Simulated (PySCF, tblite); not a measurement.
# C₇H₁₁OP: geometry, infrared bands and NMR shifts

What infrared bands and NMR shifts should C₇H₁₁OP (`Cc1occ(C(C)C)p1`) show?

The runs use tblite 0.8.0 and PySCF 2.14.0, with density-fitted response routines of our own; the level of theory stands in each step. All values are computed, except where a source is named. Atoms count from 0, in the outputs and in this text.

### 1 The molecule as given

20 atoms, charge 0, multiplicity 1; geometry from: force field or distance geometry start.

Bonds of the start (Å): C0–C1 1.50, C1–O2 1.23, O2–C3 1.25, C3–C4 1.38, C4–C5 1.47, C5–C6 1.50, C5–C7 1.52, C4–P8 1.95, P8–C1 1.93, C0–H9 1.11, C0–H10 1.11, C0–H11 1.11, C3–H12 1.12, C5–H13 1.11, C6–H14 1.13, C6–H15 1.10, C6–H16 1.13, C7–H17 1.10, C7–H18 1.12, C7–H19 1.10.

### 2 Geometry optimisation with GFN2-xTB

What the job is given:

```
{"job": {"kind": "relax", "xc": "GFN2-xTB", "basis": "xTB"}, "charge": 0, "multiplicity": 1}
C      4.031500     0.125400    -0.191000
C      2.533800     0.123400    -0.143500
O      1.763100    -0.601000    -0.772000
C      0.509600    -0.624600    -0.761900
C     -0.184200     0.211100     0.082200
C     -1.622200     0.399100     0.311700
C     -2.242900    -0.870200     0.807900
C     -2.367700     0.816900    -0.942000
P      1.298100     1.163300     0.911300
H      4.395300     1.094100    -0.589500
H      4.338000    -0.706300    -0.854400
H      4.471900    -0.103700     0.800700
H     -0.089700    -1.341500    -1.388100
H     -1.826100     1.187100     1.065200
H     -3.237800    -0.630100     1.280200
H     -2.409600    -1.637600     0.033300
H     -1.563400    -1.310500     1.593600
H     -2.103400     1.838200    -1.253900
H     -3.453000     0.810200    -0.658200
H     -2.246300     0.067300    -1.744100
```

The run is started by

```console
OMP_NUM_THREADS=1 python probes_run.py task.json out
```

The driver reads the jobs from task.json and runs them one after another.

Standard output:

```text
step      E/eV     max force
  0    -737.46619    7.442
  1    -738.78385    2.880
  2    -738.97703    1.268
  3    -739.06416    0.916
  4    -739.14509    0.683
  5    -739.18325    0.503
  6    -739.22340    0.468
  7    -739.25920    0.476
  8    -739.30318    0.540
  9    -739.32700    0.369
 10    -739.33990    0.296
 11    -739.35191    0.340
 12    -739.36505    0.365
 13    -739.37561    0.280
 14    -739.38164    0.176
 15    -739.38507    0.164
 16    -739.38869    0.177
 17    -739.39335    0.214
 18    -739.39751    0.172
 19    -739.40027    0.111
 20    -739.40237    0.106
 21    -739.40453    0.128
 22    -739.40668    0.122
 23    -739.40827    0.082
 24    -739.40919    0.056
 25    -739.40984    0.067
 26    -739.41051    0.063
 27    -739.41106    0.054
 28    -739.41139    0.039
 29    -739.41163    0.038
 30    -739.41191    0.041
 31    -739.41231    0.058
 32    -739.41277    0.058
 33    -739.41318    0.047
 34    -739.41353    0.045
 35    -739.41391    0.049
 36    -739.41439    0.062
 37    -739.41489    0.056
 38    -739.41536    0.056
 39    -739.41589    0.061
 40    -739.41655    0.060
 41    -739.41727    0.063
 42    -739.41779    0.043
 43    -739.41805    0.036
 44    -739.41822    0.033
 45    -739.41842    0.038
 46    -739.41863    0.036
 47    -739.41881    0.028
 48    -739.41895    0.028
 49    -739.41911    0.036
 50    -739.41931    0.036
 51    -739.41950    0.028
 52    -739.41961    0.029
 53    -739.41968    0.028
 54    -739.41976    0.022
 55    -739.41984    0.023
 56    -739.41990    0.019
 57    -739.41993    0.010
 58    -739.41995    0.012
 59    -739.41998    0.013
 60    -739.42001    0.016
 61    -739.42006    0.017
 62    -739.42010    0.016
 63    -739.42015    0.016
 64    -739.42022    0.023
 65    -739.42028    0.025
 66    -739.42033    0.019
 67    -739.42036    0.011
 68    -739.42038    0.012
 69    -739.42040    0.010
```

Step by step: (not every step is listed)

| step | energy from step 0 (eV) | largest force (eV/Å) |
| --- | --- | --- |
| 0 | 0.0000 | 7.4416 |
| 1 | -1.3177 | 2.8805 |
| 2 | -1.5108 | 1.2676 |
| 3 | -1.5980 | 0.9162 |
| 4 | -1.6789 | 0.6827 |
| 5 | -1.7171 | 0.5026 |
| 6 | -1.7572 | 0.4682 |
| 7 | -1.7930 | 0.4759 |
| 8 | -1.8370 | 0.5400 |
| 13 | -1.9094 | 0.2802 |
| 18 | -1.9313 | 0.1725 |
| 23 | -1.9421 | 0.0823 |
| 28 | -1.9452 | 0.0390 |
| 33 | -1.9470 | 0.0474 |
| 38 | -1.9492 | 0.0559 |
| 43 | -1.9519 | 0.0363 |
| 48 | -1.9528 | 0.0281 |
| 53 | -1.9535 | 0.0285 |
| 58 | -1.9538 | 0.0116 |
| 63 | -1.9540 | 0.0158 |
| 64 | -1.9540 | 0.0226 |
| 65 | -1.9541 | 0.0248 |
| 66 | -1.9541 | 0.0190 |
| 67 | -1.9542 | 0.0112 |
| 68 | -1.9542 | 0.0116 |
| 69 | -1.9542 | 0.0097 |

Distances of close pairs at the start and the end, largest changes first:

| bond | before (Å) | after (Å) | change (Å) |
| --- | --- | --- | --- |
| C1–P8 | 1.929 | 1.719 | -0.210 |
| C4–P8 | 1.947 | 1.779 | -0.168 |
| C1–O2 | 1.230 | 1.341 | +0.111 |
| O2–C3 | 1.254 | 1.337 | +0.084 |
| C3–H12 | 1.125 | 1.075 | -0.050 |
| C6–H16 | 1.128 | 1.088 | -0.040 |
| C6–H14 | 1.127 | 1.088 | -0.040 |
| C7–H18 | 1.122 | 1.088 | -0.034 |

The next job starts from the end point, and lists it.

### 3 Vibrational analysis with GFN2-xTB

What the job is given:

```
{"job": {"kind": "ir", "xc": "GFN2-xTB", "basis": "xTB"}, "charge": 0, "multiplicity": 1}
C      3.824344     0.175643    -0.159479
C      2.333008     0.124585    -0.123308
O      1.751591    -0.749358    -0.958307
C      0.418441    -0.718671    -0.857080
C     -0.085797     0.164227     0.041926
C     -1.541343     0.380670     0.338321
C     -2.173391    -0.901143     0.882396
C     -2.278853     0.866057    -0.910055
P      1.241654     1.040087     0.839257
H      4.168670     1.135033    -0.544697
H      4.196315    -0.616715    -0.805177
H      4.237402     0.048595     0.839540
H     -0.106160    -1.400752    -1.501820
H     -1.614643     1.157030     1.108633
H     -3.213973    -0.725890     1.145864
H     -2.133918    -1.692655     0.137588
H     -1.642980    -1.236439     1.771005
H     -1.815786     1.771547    -1.295881
H     -3.318308     1.082563    -0.674048
H     -2.251420     0.106263    -1.687412
```

Standard output:

```text
mode    cm-1     km/mol
  1     -86.8      0.29
  2      19.7      0.04
  3      97.5      0.82
  4     164.2      0.43
  5     198.2      0.31
  6     216.5      0.31
  7     233.5      0.21
  8     273.4      0.22
  9     311.3      0.72
 10     376.7      0.46
 11     435.6      0.20
 12     506.3      0.85
 13     513.2      3.26
 14     567.9      2.24
 15     692.0      0.01
 16     744.3      9.75
 17     755.9      4.66
 18     762.6      6.44
 19     924.4      2.43
 20     945.9      1.66
 21     951.1     23.38
 22     983.8      0.13
 23    1024.3      5.75
 24    1073.0     34.64
 25    1106.8      0.22
 26    1138.1      2.85
 27    1138.6     28.13
 28    1189.5      3.77
 29    1224.1      1.61
 30    1269.3     93.04
 31    1291.7     23.17
 32    1308.9      2.68
 33    1340.7      5.50
 34    1395.1      6.95
 35    1402.1      3.63
 36    1415.8      0.94
 37    1459.6      8.84
 38    1471.6      3.69
 39    1493.9      1.75
 40    1494.6      0.59
 41    1501.9      3.52
 42    1504.6      6.27
 43    1541.7     12.67
 44    2925.3     25.77
 45    2998.6     13.87
 46    3020.6      8.69
 47    3028.7      6.66
 48    3031.6     14.83
 49    3033.4     86.04
 50    3035.0     26.31
 51    3038.8     13.76
 52    3039.1     32.27
 53    3041.4     45.10
 54    3125.5     15.56
```

Which atoms move in the most intense modes:

| cm⁻¹ | km/mol | atoms |
| --- | --- | --- |
| 1073 | 34.6 | C4 24 %, H18 14 %, H14 14 % |
| 1139 | 28.1 | H12 54 %, O2 14 % |
| 1269 | 93.0 | C1 37 %, H12 19 %, O2 17 % |
| 2925 | 25.8 | H13 93 % |
| 3033 | 86.0 | H18 35 %, H14 32 %, H16 11 % |
| 3035 | 26.3 | H17 45 %, H16 28 % |
| 3039 | 32.3 | H15 40 %, H16 19 %, H17 15 %, H14 14 % |
| 3041 | 45.1 | H19 60 %, H15 17 % |

### 4 NMR shieldings: PBE0/pcSseg-1

Settings changed since step 3:

```diff
@@ -1,2 +1,2 @@
-{"job": {"kind": "ir", "xc": "GFN2-xTB", "basis": "xTB"}, "charge": 0, "multiplicity": 1}
+{"job": {"kind": "nmr", "xc": "PBE0", "basis": "pcSseg-1"}, "charge": 0, "multiplicity": 1}
 C      3.824344     0.175643    -0.159479
```

Level: GIAO PBE0/pcSseg-1 NMR shielding, non-relativistic, gas phase.

Standard output:

```text
coarse grid: 17136 points
cycle   1  E = -689.2034860019  dE =  1.345e+00  |g| = 5.090e-01  |ddm| = 4.163e+00
cycle   2  E = -689.1785935408  dE =  2.489e-02  |g| = 6.225e-01  |ddm| = 8.996e-01
cycle   3  E = -689.2632819274  dE = -8.469e-02  |g| = 1.025e-01  |ddm| = 5.396e-01
cycle   4  E = -689.2653971876  dE = -2.115e-03  |g| = 4.273e-02  |ddm| = 1.338e-01
cycle   5  E = -689.2657975172  dE = -4.003e-04  |g| = 1.737e-02  |ddm| = 5.096e-02
cycle   6  E = -689.2658676664  dE = -7.015e-05  |g| = 5.477e-03  |ddm| = 2.075e-02
cycle   7  E = -689.2658737207  dE = -6.054e-06  |g| = 2.009e-03  |ddm| = 6.700e-03
final grid: 160688 points
cycle   8  E = -689.3310696174  dE = -2.907e-05  |g| = 1.459e-02  |ddm| = 3.226e-02
cycle   9  E = -689.3310030960  dE =  6.652e-05  |g| = 2.346e-02  |ddm| = 2.676e-02
cycle  10  E = -689.3311125515  dE = -1.095e-04  |g| = 2.796e-03  |ddm| = 1.713e-02
cycle  11  E = -689.3311143816  dE = -1.830e-06  |g| = 4.870e-04  |ddm| = 2.902e-03
cycle  12  E = -689.3311144351  dE = -5.347e-08  |g| = 2.486e-04  |ddm| = 8.605e-04
cycle  13  E = -689.3311144508  dE = -1.577e-08  |g| = 6.181e-05  |ddm| = 2.837e-04
cycle  14  E = -689.3311144518  dE = -9.459e-10  |g| = 2.043e-05  |ddm| = 9.360e-05
converged SCF energy = -689.3311144518

GIAO shielding tensors (ppm)
atom      isotropic    diamagn.    paramagn.     s11        s22        s33       span
  0 C      165.544     245.955     -80.411    146.845    157.389    192.399     45.554
  1 C      -16.668     268.284    -284.951   -170.901     29.431     91.467    262.367
  2 O      -32.032     401.544    -433.576   -223.778    -66.137    193.820    417.599
  3 C       40.052     257.117    -217.065    -45.153     59.321    105.989    151.143
  4 C       24.611     268.507    -243.895    -57.374     -6.549    137.758    195.132
  5 C      154.902     242.382     -87.480    147.463    154.870    162.372     14.909
  6 C      157.948     247.555     -89.607    140.449    150.705    182.689     42.240
  7 C      158.110     247.352     -89.242    140.775    150.810    182.747     41.972
  8 P      201.356     971.406    -770.051     -7.632    175.640    436.058    443.690
  9 H       28.672      27.014       1.658     23.973     27.190     34.852     10.879
 10 H       29.112      27.575       1.537     24.221     28.369     34.746     10.525
 11 H       28.631      27.377       1.255     23.708     27.742     34.444     10.736
 12 H       23.879      34.649     -10.770     20.213     23.004     28.420      8.207
 13 H       28.797      32.390      -3.593     24.129     28.449     33.813      9.684
 14 H       30.398      29.619       0.779     26.246     27.344     37.603     11.357
 15 H       30.630      31.583      -0.953     26.841     29.750     35.299      8.458
 16 H       30.163      30.757      -0.594     25.997     28.743     35.750      9.753
 17 H       30.175      30.520      -0.345     26.008     28.751     35.765      9.758
 18 H       30.392      29.429       0.963     26.237     27.339     37.601     11.365
 19 H       30.624      31.384      -0.760     26.853     29.712     35.307      8.454
```

It took 42 s on 1 thread of Arm Neoverse V1, shared host; peak memory 1 GiB.

Shifts follow as δ = σ(reference) − σ, with reference shieldings (ppm) from runs at the same level and on the same kind of geometry: ¹H TMS 31.72, ¹³C TMS 186.9, ¹⁷O H2O 336.1, ³¹P H3PO4 318.4. The references are single molecules in the gas phase, so shifts against H2O, NH3 or PH3 are not on the usual liquid scales. Atoms listed in one row are averaged.

| atoms | environment | σ (ppm) | δ (ppm) | δ scaled to CDCl3 |
| --- | --- | --- | --- | --- |
| C1 | substituted aromatic carbon next to the ring oxygen | -16.7 | 203.6 | 196.8 |
| C4 | substituted aromatic carbon | 24.6 | 162.3 | 156.5 |
| C3 | aromatic CH next to the ring oxygen | 40.1 | 146.9 | 141.4 |
| C5 | sp3 CH on an aromatic ring | 154.9 | 32.0 | 29.3 |
| C6, C7 | methyl carbon | 158.0 | 28.9 | 26.3 |
| C0 | methyl carbon on an aromatic ring | 165.5 | 21.4 | 19.0 |
| H12 | hydrogen on an aromatic CH next to the ring oxygen | 23.88 | 7.84 | 7.49 |
| H13 | hydrogen on an sp3 CH on an aromatic ring | 28.80 | 2.92 | 2.86 |
| H9, H10, H11 | hydrogen on a methyl carbon on an aromatic ring | 28.81 | 2.91 | 2.85 |
| H14, H15, H16, H17, H18, H19 | hydrogen on a methyl carbon | 30.40 | 1.32 | 1.35 |
| O2 | aromatic ring oxygen | -32.0 | 368.1 | – |
| P8 | phosphorus bonded to 2 C, in a 5-membered ring | 201.4 | 117.0 | – |

The scaled column applies a straight-line fit of computed shieldings to shifts measured in CDCl3 (root-mean-square error 0.16 ppm for H, 1.9 ppm for C).

Charges from the same density, by scheme (e):

| atoms | Mulliken | IAO | Hirshfeld | ESP fit |
| --- | --- | --- | --- | --- |
| C0 | -0.17 | -0.44 | -0.12 | -0.45 |
| C1 | -0.23 | -0.04 | 0.02 | 0.33 |
| O2 | -0.34 | -0.21 | -0.05 | -0.16 |
| C3 | 0.28 | 0.00 | 0.00 | -0.17 |
| C4 | -0.56 | -0.24 | -0.08 | -0.06 |
| C5 | -0.27 | -0.09 | -0.02 | 0.47 |
| C6, C7 | -0.19 | -0.41 | -0.12 | -0.61 |
| P8 | 0.38 | 0.22 | 0.01 | -0.27 |

Mayer bond orders: C0–C1 1.04, C1–O2 1.07, O2–C3 1.05, C3–C4 1.60, C4–C5 0.99, C5–C6 1.03, C5–C7 1.03, C4–P8 1.15, P8–C1 1.50.

Ring of atoms C1, O2, C3, C4, P8: NICS(0) -10.9, NICS(1) -10.4, NICS(1)zz -23.6 ppm.

### 5 What came out

| quantity | value |
| --- | --- |
| strongest single infrared mode (GFN2-xTB) | 1269 cm⁻¹, 93 km/mol |
| zero-point energy (GFN2-xTB) | 102.6 kcal/mol |
| ¹³C shifts against TMS (PBE0/pcSseg-1) | 203.6, 162.3, 146.9, 32.0, 28.9, 21.4 ppm |
| ¹H shifts against TMS (PBE0/pcSseg-1) | 7.84, 2.92, 2.91, 1.32 ppm |
| ¹⁷O shifts against H2O (PBE0/pcSseg-1) | 368.1 ppm |
| ³¹P shifts against H3PO4 (PBE0/pcSseg-1) | 117.0 ppm |

**Reading.** Relaxing lowered the energy by 1.954 eV in 69 steps; the bonded pair that moved most is C1–P8, from 1.929 to 1.719 Å. The lowest mode is imaginary (87i cm⁻¹), so the xTB geometry is not a minimum. The strongest single mode, at 1269 cm⁻¹, has its largest shares on C1, H12 and O2 (the list is cut at 3 atoms). Unscaled tight-binding wavenumbers are off by several per cent, some by more. Its intensities can rank the bands wrongly. At PBE0/pcSseg-1: The largest span, 444 ppm, is at P8, where the paramagnetic term is -770 ppm. NICS(1)zz of -24 ppm above the planar ring from C1 marks a diatropic (aromatic) ring current.
